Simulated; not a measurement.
# ScIn2: what a guessed cell relaxes into

The task: take a trial cell of ScIn2 to zero force and stress.

Program: an electronic-structure code. Level of theory: DFT PBE, scalar-relativistic, plane waves, PAW. These are calculated values, not measurements.

## 1. The starting structure

It takes space group P4/mmm (No. 123, tetragonal). Conventional cell: a = 4.124 Å, b = 4.124 Å, c = 4.914 Å, α = 90.00°, β = 90.00°, γ = 90.00°. Sc (site symmetry 4/mmm) has 8 In at 3.21 Å as nearest neighbours. In (site symmetry mmm) is surrounded by 4 In at 2.92 Å and 4 Sc at 3.21 Å.

As a file:

```xyz
3
Lattice="4.1245 0.0000 0.0000 0.0000 4.1245 0.0000 0.0000 0.0000 4.9140" Properties=species:S:1:pos:R:3 pbc="T T T"
Sc    2.0622    2.0622    0.0000
In    0.0000    2.0622    2.4570
In    2.0622    0.0000    2.4570
```

Recipe of the guess: random cell by space group and Wyckoff sites (P4/mmm, No. 123). The dimensions are guesses.

## 2. The guess as it stands, on a coarse mesh

input.yaml

```yaml
crystal:
  lattice:
    - [4.12448952, 0.0, 0.0]
    - [0.0, 4.12448952, 0.0]
    - [0.0, 0.0, 4.91401883]
  atoms:
    - { symbol: Sc, position: [0.5, 0.5, 0.0] }
    - { symbol: In, position: [0.0, 0.5, 0.5] }
    - { symbol: In, position: [0.5, 0.0, 0.5] }
basis:
  ecutwfc: 420
kpoints:
  mp_grid: { grid: [4, 4, 4] }
hamiltonian:
  xc: pbe
scf:
  occupations: { method: gaussian, width: 0.1 }
  lower_state_search: "off"
output:
  forces: true
  stress: true
  eigenvalues: true
```

The run is started by

```bash
dft run input.yaml --threads 1 --pin off --max-ram 2560MiB --backend cpu --events-out ev --progress --plain --runs-dir out
```

The program printed (excerpt; [...] marks lines left out):

```text
[...]
SCF converged after 6 iterations
Free energy (F): -13331.419342 eV
[...]
E sigma→0 (E₀):  -13331.407997 eV
Entropy (-TS):   -0.022691 eV (-7.564 meV/atom)
Fermi energy:    8.676711 eV
[...]
--- Forces (eV/Å), atoms counted from 1 ---
  atom   1  Sc    -0.00000000    -0.00000000    -0.00000000
  atom   2  In     0.00000000     0.00000000     0.00000000
  atom   3  In     0.00000000    -0.00000000    -0.00000000
[...]
--- Stress (GPa, compression-positive) ---
        2.291438       0.000000       0.000000
        0.000000       2.291438       0.000000
        0.000000       0.000000      -4.960947
  P = ⅓ Tr σ = -0.1260 GPa (-1.260 kbar)
--- Band table (eV; the first three rows and the last of 18) ---
  k-point 0: bands = ["-41.5577", "-20.1581", "-20.1581", "-20.1467", "-6.2815", "-6.0321", "-5.8537", "-5.7111", "-5.7111", "-5.3872", "-5.3872", "-5.3369", "-5.2922", "-5.0139", "0.1317", "7.5959", "7.8934", "8.5104", "8.9592", "8.9592", "10.0744", "10.0744", "10.5595"]
[...]
```

It took 3.6 s on 1 thread of AMD EPYC (Zen 3), shared host; peak memory 0.38 GiB.

From the probe: pressure -0.1 GPa, largest force 0.00 eV/Å, gap on this mesh none (metal). A cheap, loose relaxation comes first.

## 3. Rough relaxation on the coarse mesh

Edit input.yaml of step 2 so:

```diff
@@ -22 +22,6 @@
   eigenvalues: true
+relax:
+  adjacent_minimum: "off"
+  f_tol: 0.04
+  max_steps: 70
+  cell: { stress_tol: 0.4 }
```

The run is started by

```bash
dft run input.yaml --threads 1 --pin off --max-ram 2560MiB --backend cpu --events-out ev --progress --plain --runs-dir out
```

The program printed:

```text
Warning: RAYON_NUM_THREADS=1 ignored (pool sized by the plan → 1); use --threads N
Engine: dft, x86_64-unknown-linux-gnu
Pseudopotentials: kind: paw
Pseudopotential: Sc, paw, valence charge 11, recommended cutoff 420 eV (normal), Sc.paw
Pseudopotential: In, paw, valence charge 13, recommended cutoff 420 eV (normal), In.paw
Functional definition: PBE
  parameter kappa = 0.804
  parameter beta = 0.06672455060314922
  exchange = pbe_x(kappa = kappa, mu = beta*pi^2/3)
  correlation = pbe_c(beta = beta)
Crystal: 3 atoms, lattice volume = 83.594 Å³
Basis set: ecut = 420 eV, 1633 PW (Γ), exchange–correlation on 60×60×72 points (8 copies of the dense FFT grid, shifted against one another)
Bands: 23, of which v1, the nominal top of the filled ones, is band 19 counted from 1 (18 counted from 0)
Symmetry: 16 space group operations
Space group: P4/mmm (ITA 123), of the structure as read, at distance tolerance 4.4e-5 Å
k-points: 18 of 64
Non-local potential: Sc, projectors of the file, l = 0: 3, l = 1: 2, l = 2: 3, l = 3: 1
Non-local potential: In, projectors of the file, l = 0: 2, l = 1: 2, l = 2: 2, l = 3: 2
PAW form: soft (Blöchl's): semilocal exchange-correlation on the pseudo side does not see the compensation charge
PAW one-centre angular grid: Sc, 590 points (default); XC on 64 Gauss nodes
PAW one-centre angular grid: In, 590 points (default); XC on 64 Gauss nodes
Initial density: superposition of atomic densities (neutral atoms: chi_scale 0, normalization atom), corrected by the library's trained network
Initial wavefunctions: pseudopotential atomic-orbital guess
Functional: x = pbe(κ = 0.804, μ = 0.2195149727645171), c = pbe(β = 0.06672455060314922)
SCF iter   1: F=—  HF=-13331.420260 eV  |F-HF|=—  |Δ(HF+E_count)|=         —  Δρ=3.55e-3  dr2=1.44e-2  ethr=1.77e-3  ⟨swp⟩=5.8  Hψ=1906  notcnv=0
preconditioner: auto → LDOS  [metal: Δε(μ)=0.043 eV  Ē_g=12.274 eV  σ=0.100 eV  W_gap=0.23  n_scr=18 (ndim 8)  ℏωp=21.9 eV  f_vac=0.012  D(μ)=4.43/eV (n_scr^D=40)  β→1.0]
SCF iter   2: F=—  HF=-13331.419106 eV  |F-HF|=—  |Δ(HF+E_count)|=   1.15e-3  Δρ=1.18e-3  dr2=8.18e-4  ethr=3.91e-5  ⟨swp⟩=1.8  Hψ=598  notcnv=0
SCF iter   3: F=—  HF=-13331.419415 eV  |F-HF|=—  |Δ(HF+E_count)|=   3.09e-4  Δρ=5.81e-4  dr2=4.91e-4  ethr=2.21e-6  ⟨swp⟩=2.0  Hψ=747  notcnv=0
SCF iter   4: F=—  HF=-13331.419361 eV  |F-HF|=—  |Δ(HF+E_count)|=   5.39e-5  Δρ=9.43e-5  dr2=7.20e-6  ethr=1.33e-6  ⟨swp⟩=2.0  Hψ=448  notcnv=0
SCF iter   5: F=—  HF=-13331.419342 eV  |F-HF|=—  |Δ(HF+E_count)|=   1.90e-5  Δρ=4.86e-5  dr2=2.49e-6  ethr=1.95e-8  ⟨swp⟩=2.0  Hψ=747  notcnv=0
SCF iter   6: F=-13331.419342 eV  HF=-13331.419342 eV  |F-HF|=1.71e-8  |Δ(HF+E_count)|=   1.69e-7  Δρ=1.07e-5  dr2=7.96e-8  ethr=2.70e-10  ⟨swp⟩=4.3  Hψ=1823  notcnv=0
SCF 1 converged in 6 iterations: F = -13331.419342 eV  dr2 = 7.96e-8
relax step   1: F+E_penalty+E_count = -13331.41934210 eV  Δ(F+E_penalty+E_count) = +0.000e0 eV  max|allowed force component| = 3.695e-28 eV/Å  Δτ_max = 0.0000 Å  P = -0.126 GPa  Ω = 83.594 Å³  (6 SCF iters, dr2 threshold 1.00e-7 eV, accepted)
Crystal: 3 atoms, lattice volume = 83.519 Å³
Basis set: ecut = 420 eV, 1627 PW (Γ), exchange–correlation on 60×60×72 points (8 copies of the dense FFT grid, shifted against one another)
Initial density: handed on by an earlier stage of this run
Initial wavefunctions: those handed on with the density
iter 1 solved again at ethr=1.21e-4 eV; its pass at ethr=3.10e-3 eV (dr2=4.48e-2 eV) is discarded
SCF iter   1: F=—  HF=-13331.544054 eV  |F-HF|=—  |Δ(HF+E_count)|=         —  Δρ=4.30e-3  dr2=4.51e-2  ethr=1.21e-4  ⟨swp⟩=1.1  Hψ=2463  notcnv=0
preconditioner: auto → LDOS  [metal: Δε(μ)=0.086 eV  Ē_g=12.186 eV  σ=0.100 eV  W_gap=0.43  n_scr=18 (ndim 8)  ℏωp=21.9 eV  f_vac=0.011  D(μ)=3.88/eV (n_scr^D=28)  β→1.0]
SCF iter   2: F=—  HF=-13331.536303 eV  |F-HF|=—  |Δ(HF+E_count)|=   7.75e-3  Δρ=1.39e-3  dr2=1.80e-3  ethr=1.21e-4  ⟨swp⟩=2.0  Hψ=516  notcnv=0
preconditioner: auto → Resta (q_TF=auto, 2.382 Å⁻¹)  ε∞=4.2  [insulator: Δε(μ)=0.115 eV  Ē_g=12.295 eV  σ=0.100 eV  W_gap=0.57  n_scr=18 (ndim 8)  ℏωp=21.9 eV  f_vac=0.009  D(μ)=4.29/eV (n_scr^D=32)  ε∞_Penn≈4.2  β→0.5]
SCF iter   3: F=—  HF=-13331.536423 eV  |F-HF|=—  |Δ(HF+E_count)|=   1.20e-4  Δρ=6.11e-4  dr2=2.74e-4  ethr=4.85e-6  ⟨swp⟩=2.9  Hψ=732  notcnv=0
SCF iter   4: F=—  HF=-13331.536464 eV  |F-HF|=—  |Δ(HF+E_count)|=   4.13e-5  Δρ=1.88e-4  dr2=3.52e-5  ethr=7.42e-7  ⟨swp⟩=2.2  Hψ=532  notcnv=0
SCF iter   5: F=—  HF=-13331.536477 eV  |F-HF|=—  |Δ(HF+E_count)|=   1.26e-5  Δρ=3.75e-5  dr2=1.27e-6  ethr=9.52e-8  ⟨swp⟩=2.5  Hψ=590  notcnv=0
SCF iter   6: F=-13331.536477 eV  HF=-13331.536477 eV  |F-HF|=8.37e-9  |Δ(HF+E_count)|=   3.75e-7  Δρ=8.04e-6  dr2=5.67e-8  ethr=8.11e-10  ⟨swp⟩=5.3  Hψ=1754  notcnv=0
SCF 2 converged in 6 iterations: F = -13331.536477 eV  dr2 = 5.67e-8
relax step   2: F+E_penalty+E_count = -13331.53647736 eV  Δ(F+E_penalty+E_count) = -1.171e-1 eV  max|allowed force component| = 8.382e-30 eV/Å  Δτ_max = 0.0000 Å  P = -0.484 GPa  Ω = 83.519 Å³  energy of the carried Pulay correction = -2.695e-5 eV  (6 SCF iters, dr2 threshold 3.00e-7 eV, accepted)
Crystal: 3 atoms, lattice volume = 81.897 Å³
Basis set: ecut = 420 eV, 1591 PW (Γ), exchange–correlation on 60×60×72 points (8 copies of the dense FFT grid, shifted against one another)
iter 1 solved again at ethr=6.35e-5 eV; its pass at ethr=3.10e-3 eV (dr2=2.35e-2 eV) is discarded
SCF iter   1: F=—  HF=-13331.552444 eV  |F-HF|=—  |Δ(HF+E_count)|=         —  Δρ=3.11e-3  dr2=2.37e-2  ethr=6.35e-5  ⟨swp⟩=1.0  Hψ=2381  notcnv=0
preconditioner: auto → Kerker (q_TF=auto, 2.390 Å⁻¹)  [metal: Δε(μ)=0.061 eV  Ē_g=12.268 eV  σ=0.100 eV  W_gap=0.33  n_scr=18 (ndim 8)  ℏωp=22.1 eV  f_vac=0.008  D(μ)=5.15/eV (n_scr^D=56)]
SCF iter   2: F=—  HF=-13331.548898 eV  |F-HF|=—  |Δ(HF+E_count)|=   3.55e-3  Δρ=1.22e-3  dr2=2.78e-3  ethr=6.35e-5  ⟨swp⟩=2.0  Hψ=522  notcnv=0
SCF iter   3: F=—  HF=-13331.548389 eV  |F-HF|=—  |Δ(HF+E_count)|=   5.09e-4  Δρ=6.58e-4  dr2=9.53e-4  ethr=7.52e-6  ⟨swp⟩=1.2  Hψ=417  notcnv=0
SCF iter   4: F=—  HF=-13331.548175 eV  |F-HF|=—  |Δ(HF+E_count)|=   2.13e-4  Δρ=1.39e-4  dr2=2.18e-5  ethr=2.58e-6  ⟨swp⟩=2.0  Hψ=496  notcnv=0
SCF iter   5: F=—  HF=-13331.548142 eV  |F-HF|=—  |Δ(HF+E_count)|=   3.30e-5  Δρ=5.05e-5  dr2=3.52e-6  ethr=5.89e-8  ⟨swp⟩=2.2  Hψ=544  notcnv=0
SCF iter   6: F=—  HF=-13331.548143 eV  |F-HF|=—  |Δ(HF+E_count)|=   5.31e-7  Δρ=1.56e-5  dr2=3.71e-7  ethr=9.51e-9  ⟨swp⟩=2.6  Hψ=641  notcnv=0
SCF iter   7: F=-13331.548143 eV  HF=-13331.548143 eV  |F-HF|=3.10e-8  |Δ(HF+E_count)|=   3.15e-9  Δρ=6.02e-6  dr2=5.20e-8  ethr=8.11e-10  ⟨swp⟩=4.1  Hψ=1322  notcnv=0
SCF 3 converged in 7 iterations: F = -13331.548143 eV  dr2 = 5.20e-8
relax step   3: F+E_penalty+E_count = -13331.54814270 eV  Δ(F+E_penalty+E_count) = -1.167e-2 eV  max|allowed force component| = 1.262e-29 eV/Å  Δτ_max = 0.0000 Å  P = +0.438 GPa  Ω = 81.897 Å³  energy of the carried Pulay correction = +3.076e-4 eV  (7 SCF iters, dr2 threshold 3.00e-7 eV, accepted)
Crystal: 3 atoms, lattice volume = 82.562 Å³
iter 1 solved again at ethr=5.75e-7 eV; its pass at ethr=3.10e-3 eV (dr2=2.13e-4 eV) is discarded
SCF iter   1: F=—  HF=-13331.549737 eV  |F-HF|=—  |Δ(HF+E_count)|=         —  Δρ=4.06e-4  dr2=2.13e-4  ethr=5.75e-7  ⟨swp⟩=2.8  Hψ=2469  notcnv=0
preconditioner: auto → Kerker (q_TF=auto, 2.387 Å⁻¹)  [metal: Δε(μ)=0.025 eV  Ē_g=12.344 eV  σ=0.100 eV  W_gap=0.14  n_scr=18 (ndim 8)  ℏωp=22.0 eV  f_vac=0.010  D(μ)=5.83/eV (n_scr^D=80)]
SCF iter   2: F=—  HF=-13331.549674 eV  |F-HF|=—  |Δ(HF+E_count)|=   6.23e-5  Δρ=2.35e-4  dr2=4.35e-5  ethr=5.75e-7  ⟨swp⟩=1.9  Hψ=455  notcnv=0
SCF iter   3: F=—  HF=-13331.549677 eV  |F-HF|=—  |Δ(HF+E_count)|=   2.39e-6  Δρ=1.14e-4  dr2=1.21e-5  ethr=1.18e-7  ⟨swp⟩=2.1  Hψ=524  notcnv=0
SCF iter   4: F=—  HF=-13331.549679 eV  |F-HF|=—  |Δ(HF+E_count)|=   2.89e-6  Δρ=2.95e-5  dr2=1.73e-6  ethr=3.27e-8  ⟨swp⟩=2.2  Hψ=518  notcnv=0
SCF iter   5: F=-13331.549680 eV  HF=-13331.549680 eV  |F-HF|=4.94e-8  |Δ(HF+E_count)|=   2.77e-7  Δρ=1.06e-5  dr2=2.34e-7  ethr=8.11e-10  ⟨swp⟩=3.0  Hψ=1531  notcnv=0
SCF 4 converged in 5 iterations: F = -13331.549680 eV  dr2 = 2.34e-7
relax step   4: F+E_penalty+E_count = -13331.54967972 eV  Δ(F+E_penalty+E_count) = -1.537e-3 eV  max|allowed force component| = 9.598e-30 eV/Å  Δτ_max = 0.0000 Å  P = +0.033 GPa  Ω = 82.562 Å³  energy of the carried Pulay correction = +1.586e-4 eV  (5 SCF iters, dr2 threshold 3.00e-7 eV, accepted)
Basis set: ecut = 420 eV, 1591 PW (Γ), exchange–correlation on 60×60×64 points (8 copies of the dense FFT grid, shifted against one another)
Initial wavefunctions: pseudopotential atomic-orbital guess (no wavefunctions were taken with the density)
iter 1 solved again at ethr=1.43e-8 eV; its pass at ethr=3.10e-3 eV (dr2=5.28e-6 eV) is discarded
SCF iter   1: F=—  HF=-13331.549658 eV  |F-HF|=—  |Δ(HF+E_count)|=         —  Δρ=9.15e-5  dr2=1.21e-6  ethr=1.43e-8  ⟨swp⟩=3.6  Hψ=2950  notcnv=0
preconditioner: auto → Kerker (q_TF=auto, 2.387 Å⁻¹)  [metal: Δε(μ)=0.027 eV  Ē_g=12.334 eV  σ=0.100 eV  W_gap=0.15  n_scr=18 (ndim 8)  ℏωp=22.0 eV  f_vac=0.009  D(μ)=5.81/eV (n_scr^D=64)]
SCF iter   2: F=—  HF=-13331.549597 eV  |F-HF|=—  |Δ(HF+E_count)|=   6.12e-5  Δρ=4.89e-5  dr2=3.92e-7  ethr=3.28e-9  ⟨swp⟩=1.3  Hψ=447  notcnv=0
SCF iter   3: F=—  HF=-13331.549598 eV  |F-HF|=—  |Δ(HF+E_count)|=   8.25e-7  Δρ=4.31e-6  dr2=3.20e-8  ethr=1.06e-9  ⟨swp⟩=2.3  Hψ=656  notcnv=0
SCF iter   4: F=—  HF=-13331.549598 eV  |F-HF|=—  |Δ(HF+E_count)|=   5.65e-9  Δρ=2.75e-6  dr2=1.44e-8  ethr=8.66e-11  ⟨swp⟩=2.0  Hψ=462  notcnv=0
SCF iter   5: F=-13331.549598 eV  HF=-13331.549598 eV  |F-HF|=8.55e-11  |Δ(HF+E_count)|=   3.81e-9  Δρ=8.53e-7  dr2=1.24e-9  ethr=5.19e-12  ⟨swp⟩=3.0  Hψ=1452  notcnv=0
SCF 5 converged in 5 iterations: F = -13331.549598 eV  dr2 = 1.24e-9
relax step   5: F+E_penalty+E_count = -13331.54959773 eV  Δ(F+E_penalty+E_count) = +8.199e-5 eV  max|allowed force component| = 4.996e-30 eV/Å  Δτ_max = 0.0000 Å  P = +0.023 GPa  Ω = 82.562 Å³  stress off target by 2.15e-1 GPa  SCF on the basis re-selected at this cell (its energy is not comparable with the rows above)  (5 SCF iters)
basis re-selected at this cell: Δ(F+E_penalty+E_count) = +8.199e-5 eV, ΔP = -0.010 GPa vs the last step (what re-selecting the basis moved, of the pressure what is left beyond the Pulay correction that the steps carried, after the strain that the cell walked since its last selection, with what the two solves' SCF thresholds leave and, on support functions, any second-order correction that the steps lacked; it is no measure of the basis error at this ecutwfc). The dense FFT grid was sized anew with the basis: this SCF ran on 30×30×32 points, the steps before it on 30×30×36, so part of this shift can come from that change (see relax.cell in the input reference). This SCF's stress stands 2.15e-1 GPa from its target on what of the cell is left free (relax.cell.stress_tol is 4.00e-1 GPa) and its largest allowed force component is 5.00e-30 eV/Å (relax.f_tol is 4.00e-2 eV/Å): within both
SCF converged after 5 iterations
Free energy (F): -13331.549598 eV
Harris-Foulkes:  -13331.549598 eV  (|F-HF|=8.55e-11)
Internal energy: -13331.520557 eV  (E = F + TS)
E sigma→0 (E₀):  -13331.535077 eV
Entropy (-TS):   -0.029041 eV (-9.680 meV/atom)
Fermi energy:    8.680435 eV
--- Per-component energies (eV) ---
  E_band       = -259.578684
  E_kinetic    = 745.246384
  E_local      = -3368.156599  (includes V_loc(G=0)·N_el)
  E_nonlocal   = 814.534978
  E_hartree    = 1297.608899
  E_xc         = -535.728500
  E_vxc        = -328.671473  (∫ρ·V_xc dr)
  E_paw        = -9261.883257  (= ΣΔE_a)
  E_vpaw       = -717.750584  (= ΣTr[D̂ρ^β])
  E_aug_tail   = 0.000060  (compensation charges beyond the density's cutoff)
  E_ewald      = -3023.142522
  E_smearing   = -0.029041  (= −TS)
  E_closure    = -0.000000  (closes the sum)
  Σ components = -13331.549598   (vs F -13331.549598, Δ=0.00e0)
--- Forces (eV/Å), atoms counted from 1 ---
  atom   1  Sc    -0.00000000    -0.00000000     0.00000000
  atom   2  In    -0.00000000     0.00000000     0.00000000
  atom   3  In     0.00000000     0.00000000     0.00000000
  max |Σ_I F_I| component: 3.94e-30 eV/Å
--- Stress (GPa, compression-positive) ---
        0.141946      -0.000000       0.000000
       -0.000000       0.141946       0.000000
        0.000000       0.000000      -0.214957
  P = ⅓ Tr σ = 0.0230 GPa (0.230 kbar)
--- Band table (eV; the first three rows and the last of 18) ---
  k-point 0: bands = ["-41.2420", "-19.8604", "-19.8604", "-19.8468", "-6.0475", "-5.8512", "-5.6883", "-5.5962", "-5.5962", "-5.3347", "-5.3347", "-5.3018", "-5.2580", "-5.0384", "0.3846", "7.4052", "8.5701", "8.7596", "8.7596", "8.9174", "10.2805", "10.2805", "10.6835"]
  k-point 1: bands = ["-41.2419", "-19.8607", "-19.8607", "-19.8518", "-6.0466", "-5.8436", "-5.6785", "-5.5915", "-5.5915", "-5.3347", "-5.3347", "-5.2944", "-5.2513", "-5.0383", "0.7203", "6.4077", "7.7716", "8.2327", "8.2327", "9.7881", "10.6791", "10.8407", "11.2477"]
  k-point 2: bands = ["-41.2418", "-19.8610", "-19.8610", "-19.8567", "-6.0458", "-5.8361", "-5.6687", "-5.5869", "-5.5869", "-5.3345", "-5.3345", "-5.2891", "-5.2425", "-5.0383", "1.1705", "5.1132", "7.9035", "7.9035", "8.5861", "9.3806", "10.1539", "10.6749", "12.3731"]
  k-point 17: bands = ["-41.2409", "-19.8706", "-19.8706", "-19.8516", "-5.8104", "-5.8104", "-5.6862", "-5.6074", "-5.5007", "-5.5007", "-5.3390", "-5.2903", "-5.2287", "-5.2287", "4.5574", "4.5574", "5.9075", "6.7956", "8.5681", "8.5681", "9.2552", "10.4502", "10.8827"]
--- Relaxed structure (4 steps of the walk, 4 accepted, 1 SCFs on fresh bases) ---
  F+E_penalty+E_count = -13331.54959773 eV   max|allowed force component| = 4.996e-30 eV/Å   (the final SCF, on the basis selected at the relaxed cell)
  cell:  # Å, volume = 82.5621 Å³
    - [4.26303465361911, -1.1808597097567612e-33, -1.339821593762479e-33]
    - [-1.1808597097567612e-33, 4.26303465361911, 3.5198702886980385e-34]
    - [-2.1103581987037243e-33, 4.1936605230650936e-34, 4.543001129402552]
  atoms:
    - { symbol: Sc, position: [0.5, 0.5, 9.185757041874275e-37] }
    - { symbol: In, position: [-5.793705130771165e-34, 0.5, 0.5] }
    - { symbol: In, position: [0.5, -1.5078590328798914e-35, 0.5] }
```

Run time: 19 s. Hardware: 1 thread of AMD EPYC (Zen 3), shared host; peak memory 0.39 GiB.

The steps of the relaxation:

| step | energy from step 1 (eV/cell) | largest force component (eV/Å) | pressure (GPa) | volume (Å³) |
| --- | --- | --- | --- | --- |
| 1 | 0.0000 | 0.0000 | -0.13 | 83.59 |
| 2 | -0.1171 | 0.0000 | -0.48 | 83.52 |
| 3 | -0.1288 | 0.0000 | 0.44 | 81.90 |
| 4 | -0.1303 | 0.0000 | 0.03 | 82.56 |
| 5 | -0.1303 | 0.0000 | 0.02 | 82.56 |

Step 1 is the start. Step 5 repeats the geometry before it on a plane-wave basis chosen anew for that cell, so its energy need not be comparable with the rows above.

|  | before | after | change |
| --- | --- | --- | --- |
| a (Å) | 4.124 | 4.263 | +3.4 % |
| b (Å) | 4.124 | 4.263 | +3.4 % |
| c (Å) | 4.914 | 4.543 | -7.6 % |
| volume (Å³/atom) | 27.86 | 27.52 | -1.2 % |
| shortest distance (Å) | 2.916 | 3.014 | +3.4 % |
| space group (0.01 Å) | P4/mmm | P4/mmm | same |

The run keeps the 16 symmetry operations of the start, so it could not have lowered the symmetry.

## 4. Spin check on a coarse mesh

input.yaml

```yaml
crystal:
  lattice:
    - [4.2630346536, 0.0, 0.0]
    - [0.0, 4.2630346536, 0.0]
    - [0.0, 0.0, 4.5430011294]
  atoms:
    - { symbol: Sc, position: [0.5, 0.5, 0.0], spin: 1.0 }
    - { symbol: In, position: [0.0, 0.5, 0.5] }
    - { symbol: In, position: [0.5, 0.0, 0.5] }
basis:
  ecutwfc: 420
kpoints:
  mp_grid: { grid: [4, 4, 4] }
hamiltonian:
  xc: pbe
scf:
  occupations: { method: gaussian, width: 0.1 }
  lower_state_search: "off"
output:
  forces: true
  stress: true
  eigenvalues: true
  populations: true
magnetization:
  spin_polarized: true
```

The run is started by

```bash
dft run input.yaml --threads 1 --pin off --max-ram 2560MiB --backend cpu --events-out ev --progress --plain --runs-dir out
```

The program printed (excerpt; [...] marks lines left out):

```text
[...]
SCF converged after 17 iterations
Magnetization: 0.3182 μB (18.6591 up, 18.3409 down)
Absolute magnetization: 0.3186 μB (∫|ρ↑−ρ↓|, with the PAW one-centre terms)
Spin contamination: 0.0015 ħ² per cell (⟨S²⟩ above its minimum at these occupations)
Per-site moments (μB) at R_I (Å): [(0.14139041948277636, 1.2849279608114497), (0.025577662406867274, 1.2434485436974445), (0.02557766240686748, 1.2434485436974445)]
[...]
        0.264103       0.000000       0.000000
        0.000000       0.264103       0.000000
        0.000000       0.000000      -0.418981
  P = ⅓ Tr σ = 0.0364 GPa (0.364 kbar)
--- Band table (eV; the first three rows and the last of 36) ---
[... band rows left out ...]
[...]
--- Löwdin populations: 3 sites ---
  site symbol       q [e]    m [muB]
     0     Sc     10.1109     0.1970
     1     In     13.4107     0.0585
     2     In     13.4107     0.0585
  spilling = 0.001828 (of n_electrons = 37.000000)
```

Run time: 13 s. Hardware: 1 thread of AMD EPYC (Zen 3), shared host; peak memory 0.41 GiB.

Site by site:

| atom | moment in the atom's sphere (μB) | Löwdin electrons |
| --- | --- | --- |
| Sc1 | 0.14 | 10.11 |
| In2 | 0.03 | 13.41 |
| In3 | 0.03 | 13.41 |

The same cell is solved with trial moments on Sc. The largest site moment that stays is 0.14 μB and the cell's total 0.32 μB. The workflow keeps spin only above 0.25 μB on a site, so the next run goes without spin, although a moment survived, so a magnetic state may lie a little lower.

(Continued in part 2 of 2.)
